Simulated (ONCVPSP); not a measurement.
# An ONCV potential for Te, from input to tests

Task: generate the file, and judge it by its errors in other configurations, its logarithmic derivatives, its ghosts and its cutoff.

The numbers are computed with ONCVPSP 4.0.1.1 (patched build) (PBE, scalar-relativistic, spin-unpolarised reference atom).

## Step 1: The design

Typed settings, in words:

```
element                 : tellurium (Te, Z = 52)
type                    : optimised norm-conserving Vanderbilt (ONCV)
frozen core             : [Ar] 3d10
valence charge          : 24
reference configuration : 4s2 4p6 4d10 5s1.5 5p4.5
partial waves           : 4s+5s: rc 1.20 bohr, ncon 4, nbas 8, qcut 8.6 1/bohr, 2 projectors; 4p+5p: rc 1.30 bohr, ncon 4, nbas 9, qcut 12.9 1/bohr, 2 projectors; 4d: rc 1.45 bohr, ncon 3, nbas 8, qcut 8.7 1/bohr, 3 projectors, debl 3.9 Ha
local potential         : polynomial inside 1.10 bohr (lpopt 4, dvloc0 0 Ha)
core correction         : Teter function, fcfact 3.5, rcfact 1.55
```

## Step 2: Generation

Input file Te.dat:

```
# ATOM AND REFERENCE CONFIGURATION
# atsym  z   nc   nv     iexc    psfile
  Te 52.00    6    5        4      upf
#
#   n    l    f
    1    0    2.00
    2    0    2.00
    2    1    6.00
    3    0    2.00
    3    1    6.00
    3    2   10.00
    4    0    2.00
    4    1    6.00
    4    2   10.00
    5    0    1.50
    5    1    4.50
#
# PSEUDOPOTENTIAL AND OPTIMIZATION
# lmax
    2
#
#   l,   rc,      ep,       ncon, nbas, qcut
    0    1.20    0.00    4    8    8.60
    1    1.30    0.00    4    9   12.90
    2    1.45    0.00    3    8    8.70
#
# LOCAL POTENTIAL
# lloc, lpopt,  rc(5),   dvloc0
    4    4    1.10    0.00
#
# VANDERBILT-KLEINMAN-BYLANDER PROJECTORs
# l, nproj, debl
    0    2    1.60
    1    2    2.70
    2    3    3.90
#
# MODEL CORE CHARGE
# icmod, fcfact, rcfact
    3    3.50    1.55
#
# LOG DERIVATIVE ANALYSIS
# epsh1, epsh2, depsh
   -8.00    5.00    0.04
#
# OUTPUT GRID
# rlmax, drl
    6.00    0.01
#
# TEST CONFIGURATIONS
# ncnf
    4
# nvcnf
#   n    l    f
    5
    4    0    2.00
    4    1    6.00
    4    2   10.00
    5    0    2.00
    5    1    4.00
#
    5
    4    0    2.00
    4    1    6.00
    4    2   10.00
    5    0    2.00
    5    1    3.00
#
    5
    4    0    2.00
    4    1    6.00
    4    2   10.00
    5    0    2.00
    5    1    2.00
#
    5
    4    0    2.00
    4    1    6.00
    4    2   10.00
    5    0    2.00
    5    1    1.00
#
```

The run is started by

```
$ oncvpsp.x < Te.dat > Te.out
```

The output, Te.out (without the consistency checks and plot data):

```text
ONCVPSP  (Optimized Norm-Conservinng Vanderbilt PSeudopotential)
scalar-relativistic version 4.0.1.1, modified

#   n    l    f        energy (Ha)
    1    0    2.00    -1.1623821E+03
    2    0    2.00    -1.7827290E+02
    2    1    6.00    -1.6003230E+02
    3    0    2.00    -3.5498360E+01
    3    1    6.00    -2.9569716E+01
    3    2   10.00    -2.0608035E+01
    4    0    2.00    -6.0673799E+00
    4    1    6.00    -4.2305015E+00
    4    2   10.00    -1.5557020E+00
    5    0    1.50    -5.6923222E-01
    5    1    4.50    -2.2906300E-01

Reference configufation results
  iterations    26
  all-electron total energy (Ha)   -6.79431243D+03

Begin loop to  construct optimized pseudo wave functions
and semi-local pseudopoentials for all angular momenta

Calculating optimized projector #   1

 for l=   0

    Fraction of norm inside rc  0.942034
    Optimizing pswf for qcut=   8.60 a_B^-1,  ecut=  36.99 Ha
    Residual kinetic energy error=  2.96D-04 Ha

    Energy error per electron        Cutoff
         Ha          eV             Ha
         0.01000     0.27211       26.29
         0.00100     0.02721       33.17
         0.00010     0.00272       75.94
         0.00001     0.00027      129.27

Calculating optimized projector #   2

 for l=   0

    Fraction of norm inside rc  0.077902
    Optimizing pswf for qcut=   8.60 a_B^-1,  ecut=  36.99 Ha
    Residual kinetic energy error=  3.27D-04 Ha

    Energy error per electron        Cutoff
         Ha          eV             Ha
         0.01000     0.27211       24.54
         0.00100     0.02721       33.21
         0.00010     0.00272       55.91
         0.00001     0.00027      144.94

Calculating optimized projector #   1

 for l=   1

    Fraction of norm inside rc  0.937067
    Optimizing pswf for qcut=  12.89 a_B^-1,  ecut=  83.04 Ha
    Residual kinetic energy error=  1.26D-08 Ha

    Energy error per electron        Cutoff
         Ha          eV             Ha
         0.01000     0.27211       21.09
         0.00100     0.02721       44.58
         0.00010     0.00272       55.97
         0.00001     0.00027       64.71

Calculating optimized projector #   2

 for l=   1

    Fraction of norm inside rc  0.049652
    Optimizing pswf for qcut=  12.89 a_B^-1,  ecut=  83.04 Ha
    Residual kinetic energy error=  1.43D-08 Ha

    Energy error per electron        Cutoff
         Ha          eV             Ha
         0.01000     0.27211       17.22
         0.00100     0.02721       35.32
         0.00010     0.00272       52.66
         0.00001     0.00027       63.47

   Wellstate for l =  2  n =  6
     eigenvalue =   2.3443
     asymptotic potential =   2.8443
     half-point radius =  3.1232

   Wellstate for l =  2  n =  7
     eigenvalue =   6.2443
     asymptotic potential =   6.7443
     half-point radius =  2.7227

Calculating optimized projector #   1

 for l=   2

    Fraction of norm inside rc  0.889532
    Optimizing pswf for qcut=   8.71 a_B^-1,  ecut=  37.96 Ha
    Residual kinetic energy error=  1.32D-04 Ha

    Energy error per electron        Cutoff
         Ha          eV             Ha
         0.01000     0.27211       28.75
         0.00100     0.02721       33.81
         0.00010     0.00272       40.29
         0.00001     0.00027      152.02

Calculating optimized projector #   2

 for l=   2

    Fraction of norm inside rc  0.090155
    Optimizing pswf for qcut=   8.71 a_B^-1,  ecut=  37.96 Ha
    Residual kinetic energy error=  2.80D-04 Ha

    Energy error per electron        Cutoff
         Ha          eV             Ha
         0.01000     0.27211       28.59
         0.00100     0.02721       34.84
         0.00010     0.00272       50.39
         0.00001     0.00027      146.30

Calculating optimized projector #   3

 for l=   2

    Fraction of norm inside rc  0.111047
    Optimizing pswf for qcut=   8.71 a_B^-1,  ecut=  37.96 Ha
    Residual kinetic energy error=  2.06D-03 Ha

    Energy error per electron        Cutoff
         Ha          eV             Ha
         0.01000     0.27211       33.58
         0.00100     0.02721       39.89
         0.00010     0.00272       64.23
         0.00001     0.00027      127.09

Construct Vanderbilt / Kleinmman-Bylander projectors

B matrix Hermiticity error, ll=   0
   1   2    1.2923E-03

  Orthonormal projector coefficients -4.6061E+01  4.5031E+00

B matrix Hermiticity error, ll=   1
   1   2    6.5802E-04

  Orthonormal projector coefficients  4.1563E+00 -3.1833E-01

B matrix Hermiticity error, ll=   2
   1   2   -6.0334E-04
   1   3    1.0097E-03
   2   3    3.3206E-04

  Orthonormal projector coefficients -5.1173E+00 -2.6038E+00 -1.1534E+00

Model core correction analysis
  based on d2Exc/dn_idn_j

d2excae - all-electron derivatives

   -3.656028D-02   -3.355791D-02   -2.643417D-02   -3.053992D-03
   -1.747214D-03
   -3.355801D-02   -3.187352D-02   -2.644869D-02   -3.493776D-03
   -1.807895D-03
   -2.643433D-02   -2.644877D-02   -2.497665D-02   -6.479917D-03
   -3.141407D-03
   -3.053937D-03   -3.493653D-03   -6.479642D-03   -2.486554D-02
   -1.993680D-02
   -1.747224D-03   -1.807876D-03   -3.141317D-03   -1.993661D-02
   -2.083928D-02

d2excps - pseudofunction derivatives with no core correction

   -4.824833D-02   -3.789159D-02   -2.618834D-02   -4.973229D-03
   -2.310242D-03
   -3.789298D-02   -3.544490D-02   -2.767234D-02   -4.208171D-03
   -2.225327D-03
   -2.618861D-02   -2.767242D-02   -2.692581D-02   -6.383601D-03
   -3.174313D-03
   -4.973752D-03   -4.208091D-03   -6.383332D-03   -2.503647D-02
   -1.996617D-02
   -2.310412D-03   -2.225330D-03   -3.174223D-03   -1.996598D-02
   -2.085993D-02

rms 2nd derivative error    2.851508E-03

rmatch, rhocmatch    0.5113   49.9413

Teter function model core charge with specified parameters

d2excps - pseudofunction derivatives with core correction

   -3.143714D-02   -2.939200D-02   -2.298958D-02   -2.856460D-03
   -1.588249D-03
   -2.939199D-02   -2.921700D-02   -2.493178D-02   -3.257573D-03
   -1.716710D-03
   -2.298954D-02   -2.493175D-02   -2.563321D-02   -6.057215D-03
   -2.951723D-03
   -2.856389D-03   -3.257452D-03   -6.056945D-03   -2.475807D-02
   -1.988292D-02
   -1.588242D-03   -1.716686D-03   -2.951632D-03   -1.988272D-02
   -2.081827D-02

rms 2nd derivative error    1.974673E-03

Pseudoatom total energy -266.516759

Diagnostic tests using Vanderbilt-Kleinman-Bylander pseudopotentials
  1 or more projectors used as specified by nproj input data

   l    rcore       rmatch      e in        delta e   norm test  slope test

   0   1.2028316   1.2393522  -6.0673799   0.0002158   0.9988477   0.9988607
   0   1.2028316   1.2393522  -0.5692322   0.0000580   1.0003100   1.0001924

   1   1.3001055   1.3395795  -4.2305015   0.0000004   1.0003058   1.0003080
   1   1.3001055   1.3395795  -0.2290630   0.0000161   1.0000799   1.0000698

   2   1.4565997   1.5008252  -1.5557020  -0.0001160   1.0001373   1.0001109
   2   1.4565997   1.5008252   2.3442980  -0.0001091   1.0004111   1.0004111
   2   1.4565997   1.5008252   6.2442980  -0.0000642   1.0004907   1.0004907

 Testing for bound ghosts
   n   l    E NL Schr. Eq   E Basis Diag.   E Cutoff

       0                      -29.916082    182.80  WARNING - GHOST(-)
   1   0       -6.067164       -6.067162    182.80
   2   0       -0.569174       -0.498478    182.80

   2   1       -4.230501       -4.230501    234.97
   3   1       -0.229047       -0.115406    234.97

   3   2       -1.555818       -1.555679    209.54

 Testing for highly-localized positive-energy ghosts
       l    <radius>/rc     E Basis Diag.   E Cutoff

Test configuration 0

   n   l     f        eae           eps        diff
   1   0  2.0000-1162.38206793
   2   0  2.0000 -178.27289995
   2   1  6.0000 -160.03230331
   3   0  2.0000  -35.49835969
   3   1  6.0000  -29.56971589
   3   2 10.0000  -20.60803507
   4   0  2.0000   -6.06737993   -6.06716417    2.16D-04
   4   1  6.0000   -4.23050151   -4.23050115    3.58D-07
   4   2 10.0000   -1.55570195   -1.55581796   -1.16D-04
   5   0  1.5000   -0.56923222   -0.56917424    5.80D-05
   5   1  4.5000   -0.22906300   -0.22904688    1.61D-05

    Total energies and differences
      AE_ref= -6.79431243D+03  AE_tst= -6.79431243D+03  dif=  0.00D+00
      PS_ref= -2.66516759D+02  PS_tst= -2.66516759D+02  dif=  8.07D-12
      PSP excitation error= -8.07D-12

Test configuration 1

   n   l     f        eae           eps        diff
   1   0  2.0000-1162.35542702
   2   0  2.0000 -178.24669001
   2   1  6.0000 -160.00617970
   3   0  2.0000  -35.47180848
   3   1  6.0000  -29.54318162
   3   2 10.0000  -20.58152409
   4   0  2.0000   -6.04114043   -6.04024273    8.98D-04
   4   1  6.0000   -4.20445660   -4.20414842    3.08D-04
   4   2 10.0000   -1.53071796   -1.53081116   -9.32D-05
   5   0  2.0000   -0.55523108   -0.55511197    1.19D-04
   5   1  4.0000   -0.21877984   -0.21876020    1.96D-05

    Total energies and differences
      AE_ref= -6.79431243D+03  AE_tst= -6.79448158D+03  dif= -1.69D-01
      PS_ref= -2.66516759D+02  PS_tst= -2.66685885D+02  dif= -1.69D-01
      PSP excitation error= -2.15D-05

Test configuration 2

   n   l     f        eae           eps        diff
   1   0  2.0000-1162.69189848
   2   0  2.0000 -178.58157394
   2   1  6.0000 -160.34125294
   3   0  2.0000  -35.80595409
   3   1  6.0000  -29.87734254
   3   2 10.0000  -20.91568308
   4   0  2.0000   -6.37386034   -6.37322970    6.31D-04
   4   1  6.0000   -4.53702394   -4.53686223    1.62D-04
   4   2 10.0000   -1.86233163   -1.86240017   -6.85D-05
   5   0  2.0000   -0.86152193   -0.86140630    1.16D-04
   5   1  3.0000   -0.50283714   -0.50280483    3.23D-05

    Total energies and differences
      AE_ref= -6.79431243D+03  AE_tst= -6.79412405D+03  dif=  1.88D-01
      PS_ref= -2.66516759D+02  PS_tst= -2.66328288D+02  dif=  1.88D-01
      PSP excitation error= -8.74D-05

Test configuration 3

   n   l     f        eae           eps        diff
   1   0  2.0000-1163.08063762
   2   0  2.0000 -178.96723614
   2   1  6.0000 -160.72726474
   3   0  2.0000  -36.19016583
   3   1  6.0000  -30.26158127
   3   2 10.0000  -21.29992836
   4   0  2.0000   -6.75512185   -6.75511709    4.76D-06
   4   1  6.0000   -4.91791573   -4.91809386   -1.78D-04
   4   2 10.0000   -2.24124864   -2.24128671   -3.81D-05
   5   0  2.0000   -1.20225398   -1.20218651    6.75D-05
   5   1  2.0000   -0.81967105   -0.81964457    2.65D-05

    Total energies and differences
      AE_ref= -6.79431243D+03  AE_tst= -6.79346532D+03  dif=  8.47D-01
      PS_ref= -2.66516759D+02  PS_tst= -2.65669415D+02  dif=  8.47D-01
      PSP excitation error= -2.28D-04

Test configuration 4

   n   l     f        eae           eps        diff
   1   0  2.0000-1163.51337061
   2   0  2.0000 -179.39520717
   2   1  6.0000 -161.15576470
   3   0  2.0000  -36.61586663
   3   1  6.0000  -30.68732196
   3   2 10.0000  -21.72568818
   4   0  2.0000   -7.17609758   -7.17716022   -1.06D-03
   4   1  6.0000   -5.33824560   -5.33901000   -7.64D-04
   4   2 10.0000   -2.65840698   -2.65842973   -2.28D-05
   5   0  2.0000   -1.56894548   -1.56900289   -5.74D-05
   5   1  1.0000   -1.16154976   -1.16157283   -2.31D-05

    Total energies and differences
      AE_ref= -6.79431243D+03  AE_tst= -6.79247682D+03  dif=  1.84D+00
      PS_ref= -2.66516759D+02  PS_tst= -2.64680664D+02  dif=  1.84D+00
      PSP excitation error= -4.83D-04
```

Wall time 7 s (1 thread of Neoverse-N1, shared host).

All-electron and pseudo partial waves u(r) = r·R(r), from the program's wave files:

| r (bohr) | 4p AE | 4p PS | 4d AE | 4d PS |
| --- | --- | --- | --- | --- |
| 0.072 | 0.4464 | 0.0282 | -0.2067 | 0.0032 |
| 0.145 | -0.2324 | 0.1118 | -0.5372 | 0.0249 |
| 0.217 | -0.6899 | 0.2419 | -0.5744 | 0.0788 |
| 0.290 | -0.5801 | 0.4104 | -0.3495 | 0.1738 |
| 0.362 | -0.1524 | 0.5969 | -0.0110 | 0.3058 |
| 0.435 | 0.3470 | 0.7876 | 0.3389 | 0.4692 |
| 0.507 | 0.7628 | 0.9581 | 0.6324 | 0.6440 |
| 0.580 | 1.0557 | 1.0958 | 0.8557 | 0.8162 |
| 0.652 | 1.2168 | 1.1846 | 1.0011 | 0.9629 |
| 0.725 | 1.2741 | 1.2222 | 1.0826 | 1.0738 |
| 0.798 | 1.2536 | 1.2090 | 1.1112 | 1.1384 |
| 0.870 | 1.1834 | 1.1541 | 1.1008 | 1.1557 |
| 0.942 | 1.0846 | 1.0689 | 1.0637 | 1.1319 |
| 1.015 | 0.9707 | 0.9640 | 1.0081 | 1.0752 |
| 1.088 | 0.8541 | 0.8518 | 0.9419 | 0.9970 |
| 1.160 | 0.7430 | 0.7423 | 0.8714 | 0.9093 |
| 1.232 | 0.6397 | 0.6395 | 0.7995 | 0.8203 |
| 1.305 | 0.5450 | 0.5448 | 0.7276 | 0.7355 |
| 1.378 | 0.4611 | 0.4610 | 0.6586 | 0.6599 |
| 1.450 | 0.3889 | 0.3887 | 0.5944 | 0.5943 |
| 1.522 | 0.3265 | 0.3264 | 0.5346 | 0.5345 |
| 1.595 | 0.2723 | 0.2722 | 0.4787 | 0.4787 |
| 1.668 | 0.2265 | 0.2264 | 0.4277 | 0.4276 |
| 1.740 | 0.1883 | 0.1882 | 0.3819 | 0.3819 |
| 1.812 | 0.1561 | 0.1561 | 0.3405 | 0.3404 |
| 1.885 | 0.1289 | 0.1289 | 0.3026 | 0.3026 |

Densities times 4π (e/bohr³); a dash where the program caps the true core:

| r (bohr) | pseudo valence | true core | model core |
| --- | --- | --- | --- |
| 0.072 | 10.89 | – | 170.3 |
| 0.217 | 19.59 | – | 137.7 |
| 0.362 | 35.04 | – | 89.12 |
| 0.507 | 48.37 | 53.13 | 45.24 |
| 0.652 | 49.69 | 6.582 | 17.32 |
| 0.798 | 38.86 | 0.7556 | 4.59 |
| 0.942 | 24.47 | 0.08854 | 0.7307 |
| 1.088 | 13.22 | 0.01027 | 0.03629 |
| 1.232 | 6.904 | 0.001261 | 0.001372 |
| 1.378 | 3.839 | 0.0001533 | 0.002891 |
| 1.522 | 2.433 | 1.97e-05 | 0.0002059 |
| 1.668 | 1.688 | 2.522e-06 | 0.0001131 |
| 1.812 | 1.262 | 3.504e-07 | 0.0001134 |

## Step 3: Transferability, from the output's test configurations

The tests as a table, with energies relative to 4s2 4p6 4d10 5s1.5 5p4.5.

| valence configuration | charge | ΔE all-electron (eV) | error AE − PS (meV) |
| --- | --- | --- | --- |
| 4s2 4p6 4d10 5s2 5p4 | 0 | -4.603 | -0.6 |
| 4s2 4p6 4d10 5s2 5p3 | +1 | 5.126 | -2.4 |
| 4s2 4p6 4d10 5s2 5p2 | +2 | 23.051 | -6.2 |
| 4s2 4p6 4d10 5s2 5p1 | +3 | 49.950 | -13 |

## Step 4: Logarithmic derivatives

Taken from the files of the generation run. The phase is arctan(r·R′/R) of the radial function R, unwrapped, with energies in Ha. A pole is an energy at which the radial function vanishes at the test radius. The pseudo phase is shifted by a multiple of π to meet the all-electron one at the reference energy. Levels narrower than the energy grid can be missing from the poles. The last column is the largest difference on the grid between −0.5 and +0.5 Ha.

| channel | radius (bohr) | reference (Ha) | poles AE | poles PS | window around the reference with phases within 0.05 rad (Ha) | largest difference near zero (rad) |
| --- | --- | --- | --- | --- | --- | --- |
| s | 1.22 | -0.57 | -5.11 | -5.10 | below 2.1 | 0.001 |
| p | 1.32 | -0.23 | -3.44 | -3.44 | the whole range | 0.000 |
| d | 1.47 | -1.56 | -0.83 | -0.83 | the whole range | 0.000 |

Phases (rad) along the scan:

| E (Ha) | s AE | s PS | p AE | p PS |
| --- | --- | --- | --- | --- |
| -7.96 | 0.803 | 0.825 | 1.228 | 1.228 |
| -7.24 | 0.026 | 0.050 | 1.169 | 1.169 |
| -6.52 | -1.064 | -1.063 | 1.061 | 1.061 |
| -5.80 | -1.429 | -1.428 | 0.795 | 0.795 |
| -5.08 | -1.576 | -1.574 | -0.215 | -0.215 |
| -4.36 | -1.661 | -1.659 | -1.248 | -1.248 |
| -3.64 | -1.724 | -1.722 | -1.529 | -1.529 |
| -2.92 | -1.781 | -1.779 | -1.653 | -1.653 |
| -2.20 | -1.839 | -1.837 | -1.736 | -1.736 |
| -1.48 | -1.906 | -1.905 | -1.810 | -1.810 |
| -0.76 | -1.992 | -1.992 | -1.890 | -1.890 |
| -0.04 | -2.115 | -2.115 | -1.995 | -1.995 |
| 0.68 | -2.307 | -2.304 | -2.155 | -2.155 |
| 1.40 | -2.633 | -2.615 | -2.435 | -2.435 |
| 2.12 | -3.141 | -3.092 | -2.951 | -2.952 |
| 2.84 | -3.671 | -3.600 | -3.603 | -3.606 |
| 3.56 | -4.023 | -3.956 | -4.035 | -4.038 |
| 4.28 | -4.228 | -4.170 | -4.264 | -4.266 |
| 5.00 | -4.354 | -4.302 | -4.394 | -4.397 |

## Step 5: Plane-wave cutoff and ghosts

From the same output: the cutoffs (Ha) at which the residual kinetic energy of the hardest occupied pseudo-wave falls to 1 and 0.1 mHa per electron are 45 Ha and 76 Ha.

The program's own ghost test: GHOST(-) flagged for s at -814.1 eV; no localised positive-energy state flagged.

Cutoff (Ha) at which the first wave of each channel reaches a given error (Ha per electron):

| error | s | p | d |
| --- | --- | --- | --- |
| 1.0e-02 | 26.3 | 21.1 | 28.8 |
| 3.2e-03 | 30.0 | 35.6 | 31.5 |
| 1.0e-03 | 33.2 | 44.6 | 33.8 |
| 3.2e-04 | 37.2 | 51.0 | 36.0 |
| 1.0e-04 | 75.9 | 56.0 | 40.3 |
| 3.2e-05 | 116.5 | 60.9 | 102.0 |
| 1.0e-05 | 129.3 | 64.7 | 152.0 |

## Step 6: Results

```
                                                quantity                              value
  cutoffs for 1 and 0.1 mHa per electron, occupied waves                    45 Ha and 76 Ha
                                            bound ghosts                    s at -814.06 eV
                                          GHOST(+) flags                 none at low energy
                            largest test error (AE − PS)  -13 meV, for 4s2 4p6 4d10 5s2 5p1
largest phase difference near zero energy, channels read                          0.001 rad
 rms error of d²Exc/dn², without and with the model core                  2.85 and 1.97 mHa
```

What this shows: A bound ghost (s) makes it unfit for use: electrons can fall into a state that the atom doesn't have. The worst unpolarised test, 4s2 4p6 4d10 5s2 5p1, is off by 13 meV on 49.9 eV; by total energies transferability rates as good. Atomic tests can pass in spite of a ghost, since they solve only for the levels asked. By its cutoff, 45 Ha for the looser tolerance, it is hard. At the looser tolerance the 4p wave is the slowest; 5p needs 35 Ha. Near zero energy the phases of the channels with partial waves agree within 0.001 rad. All of this concerns the isolated atom, not yet a solid.
